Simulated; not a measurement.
# Two structures of Cl: comparison of enthalpies under pressure from a Python script

At what pressure does Cl change structure? A script is to give a comparison of enthalpies under pressure; the system is two structures of Cl.

Program: an electronic-structure code through its Python package. Level of theory: DFT PBE, plane waves, PAW. These are calculated values, not measurements.

## Step 1: Starting point

Cl Fm-3m: Symmetry: Fm-3m, No. 225, cubic system. The conventional cell has a = 4.470 Å, b = 4.470 Å, c = 4.470 Å, α = 90.00°, β = 90.00°, γ = 90.00°. Cl (site symmetry m-3m) is surrounded by 12 Cl at 3.16 Å.

Cl P6_3/mmc: The structure is hexagonal, space group P6_3/mmc (No. 194). The conventional cell has a = 3.160 Å, b = 3.160 Å, c = 5.160 Å, α = 90.00°, β = 90.00°, γ = 120.00°. Cl (site symmetry -6m2) is surrounded by 12 Cl at 3.16 Å.

The script holds or builds the structure itself.

## Step 2: The script

The input, transition_cl.py:

```python
"""Pressure at which two phases of Cl cross."""

import csv
import warnings

import dft as az
import numpy as np


def fcc(first, a):
    return (
        az.Lattice.fcc(a)
        .space_group(225)
        .atom(first, (0, 0, 0))
        .primitive()
    )


def hcp(a_site, a):
    return (
        az.Lattice.from_parameters(a, a, 1.633 * a, alpha=90, beta=90, gamma=120)
        .space_group(194)
        .atom(a_site, (1 / 3, 2 / 3, 0.25))
    )


def ground_state(name, crystal, pressure=0.0):
    calc = (
        crystal.calculation()
        .functional("PBE")
        .basis(520)
        .kpoints(spacing=0.16)
        .occupations("gaussian", width=0.05)
    )
    calc = calc.relax(force_tolerance=0.01, cell=True, pressure=pressure)
    return calc.run()


def volume_per_atom(outcome):
    return abs(np.linalg.det(outcome.lattice.cell_ang)) / len(outcome.lattice.sites)


def main() -> None:
    warnings.simplefilter("ignore")

    phases = {}
    phases["fcc"] = fcc("Cl", 4.47)
    phases["hcp"] = hcp("Cl", 3.16)

    # enthalpy per atom at each pressure
    pressures = [0, 5, 10, 20]
    enthalpy, volume = {name: [] for name in phases}, {name: [] for name in phases}
    for p in pressures:
        for name, crystal in phases.items():
            o = ground_state(name, crystal, pressure=p)
            volume[name].append(volume_per_atom(o))
            enthalpy[name].append(o.report["energy_sigma0_ev"] / len(o.lattice.sites) + p * volume[name][-1] / 160.21766)
    gap = np.array(enthalpy["hcp"]) - np.array(enthalpy["fcc"])
    rows = [(p, va, vb, 1000 * d) for p, va, vb, d in zip(pressures, volume["fcc"], volume["hcp"], gap)]
    with open("transition.csv", "w", newline="") as handle:
        writer = csv.writer(handle)
        writer.writerow(["P (GPa)", "V fcc (A^3/atom)", "V hcp (A^3/atom)", "H(hcp) - H(fcc) (meV/atom)"])
        writer.writerows([round(v, 4) if isinstance(v, float) else v for v in row] for row in rows)
    print(open("transition.csv").read())
    crossings = [p0 - g0 * (p1 - p0) / (g1 - g0) for p0, p1, g0, g1 in zip(pressures, pressures[1:], gap, gap[1:]) if g0 * g1 < 0]
    print("crossing near", [round(float(p), 1) for p in crossings], "GPa") if crossings else print("no crossing in this range")


if __name__ == "__main__":
    main()
```

## Step 3: The input behind the calls

The engine receives this input (first run):

```yaml
crystal:
  lattice:
    bravais: fcc
    a: 4.47
  space_group: 225
  atoms:
    - { symbol: Cl, position: [0.0, 0.0, 0.0] }
  reduce_to_primitive: true
basis:
  ecutwfc: 520.0
kpoints:
  mp_grid:
    kspacing: 0.16
hamiltonian:
  xc: pbe
scf:
  occupations:
    method: gaussian
    width: 0.05
relax:
  f_tol: 0.01
  cell:
    p_target: 0.0
```

## Step 4: The run

Command:

```console
$ python transition_cl.py
```

The log of the run:

```text
P (GPa),V fcc (A^3/atom),V hcp (A^3/atom),H(hcp) - H(fcc) (meV/atom)
0,21.1764,22.7841,-176.266
5,18.8303,19.8996,-135.6614
10,17.45,18.2799,-105.934
20,15.7068,16.2755,-63.7428

no crossing in this range
```

Wall time 4.2 min (1 thread of Arm Neoverse V1, shared host); peak memory 0.48 GiB.

## Step 5: The engine's runs

From the records of these 8 runs:

| run | system | space group at the end | pressure asked (GPa) | energy from run 2 (meV/atom) | final volume (Å³/atom) | pressure (GPa) | SCF cycles in all | CPU time (s) |
| --- | --- | --- | --- | --- | --- | --- | --- | --- |
| 1 | Cl (1 atom) | Fm-3m | 0 | 176.27 | 21.18 | -0.01 | 18 | 8 |
| 2 | Cl (2 atoms) | P6_3/mmc | 0 | 0.00 | 22.78 | 0.00 | 80 | 58 |
| 3 | Cl (1 atom) | Fm-3m | 5 | 208.32 | 18.83 | 4.99 | 21 | 7.8 |
| 4 | Cl (2 atoms) | P6_3/mmc | 5 | 39.29 | 19.90 | 4.99 | 74 | 53 |
| 5 | Cl (1 atom) | Fm-3m | 10 | 271.22 | 17.45 | 9.98 | 25 | 9.8 |
| 6 | Cl (2 atoms) | P6_3/mmc | 10 | 113.49 | 18.28 | 10.00 | 75 | 53 |
| 7 | Cl (1 atom) | Fm-3m | 20 | 429.52 | 15.71 | 20.01 | 26 | 9.8 |
| 8 | Cl (2 atoms) | P6_3/mmc | 20 | 294.78 | 16.28 | 20.00 | 73 | 52 |

Energies are extrapolated to zero smearing width, as in the script. 

Enthalpy H = E + pV of the second structure less the first:

| pressure (GPa) | ΔH (meV/atom) |
| --- | --- |
| 0 | -176.3 |
| 5 | -135.7 |
| 10 | -105.9 |
| 20 | -63.7 |

## Step 6: How the relaxation of run 3 went

Relaxation path:

| step | energy from step 1 (eV/cell) | largest force component (eV/Å) | pressure (GPa) | volume (Å³) |
| --- | --- | --- | --- | --- |
| 1 | 0.0000 | 0.0000 | -1.44 | 22.33 |
| 2 | 0.0098 | 0.0000 | 3.20 | 19.50 |
| 3 | 0.0349 | 0.0000 | 5.73 | 18.59 |
| 4 | 0.0268 | 0.0000 | 4.99 | 18.83 |
| 5 | 0.0268 | 0.0000 | 4.99 | 18.83 |

Step 1 is the start. Step 5 repeats the geometry before it on a plane-wave basis chosen anew for that cell, so its energy need not be comparable with the rows above.

Lengths and angles in the start's conventional setting:

«Before» is this run's own start.

|  | before | after | change |
| --- | --- | --- | --- |
| a (Å) | 4.470 | 4.223 | -5.5 % |
| b (Å) | 4.470 | 4.223 | -5.5 % |
| c (Å) | 4.470 | 4.223 | -5.5 % |
| volume (Å³/atom) | 22.33 | 18.83 | -15.7 % |
| shortest distance (Å) | 3.161 | 2.986 | -5.5 % |
| space group (0.01 Å) | Fm-3m | Fm-3m | same |

Forces and stress were held to the start's 48 operations: a distortion of lower symmetry was not tested.

Under a set pressure the enthalpy E + pV is minimised, so E itself may rise.

## Step 7: Path of the relaxation of run 4

The steps of the relaxation:

```csv
step,energy from step 1 (eV/cell),largest force component (eV/Å),pressure (GPa),volume (Å³)
1,0.0000,0.0000,-1.02,44.62
2,0.0403,0.0000,3.96,38.88
3,0.0693,0.0000,5.37,37.86
4,0.0672,0.0000,5.42,37.81
5,0.0513,0.0000,6.24,37.23
6,-0.0119,0.0000,7.93,36.31
7,-0.0889,0.0000,9.69,35.82
8,-0.2640,0.0000,6.49,38.17
9,-0.3319,0.0000,5.32,39.76
10,-0.3370,0.0000,4.87,39.89
11,-0.3343,0.0000,4.99,39.80
12,-0.3343,0.0000,4.99,39.80
```

Step 1 is the start. Step 12 repeats the geometry before it on a plane-wave basis chosen anew for that cell, so its energy need not be comparable with the rows above.

«Before» is this run's own start.

|  | before | after | change |
| --- | --- | --- | --- |
| a (Å) | 3.160 | 3.419 | +8.2 % |
| b (Å) | 3.160 | 3.419 | +8.2 % |
| c (Å) | 5.160 | 3.930 | -23.8 % |
| volume (Å³/atom) | 22.31 | 19.90 | -10.8 % |
| shortest distance (Å) | 3.160 | 2.786 | -11.8 % |
| space group (0.01 Å) | P6_3/mmc | P6_3/mmc | same |

The run keeps the 24 symmetry operations of the start, so it could not have lowered the symmetry.

Under a set pressure the enthalpy E + pV is minimised, so E itself may rise.

## Step 8: What came out

```
                  quantity              value
             runs compared                  8
crossing of the enthalpies  none in the range
```

In words: The second structure (P6_3/mmc) stays lower over the whole range, and pressure narrows its lead. The dearest, run 2, took some 7.4 times as long as run 3. In run 3, the volume shrank by 15.7 % over 3 moves under the 5 GPa asked, and the space group stayed Fm-3m. In run 4, the volume shrank by 10.8 % over 10 moves under the 5 GPa asked, and the space group stayed P6_3/mmc. Caveats:
- At a fixed pressure a relaxation lowers the enthalpy F + PV, while F alone can rise.
- No spin polarisation was allowed.
- Only these two structures are compared, at zero temperature and with their symmetry kept; either may be hypothetical, and another phase may be lower than both. Differences under about 40 meV an atom lie within the error of mesh and functional.
- The cells are prototypes set up for this calculation and needn't exist.
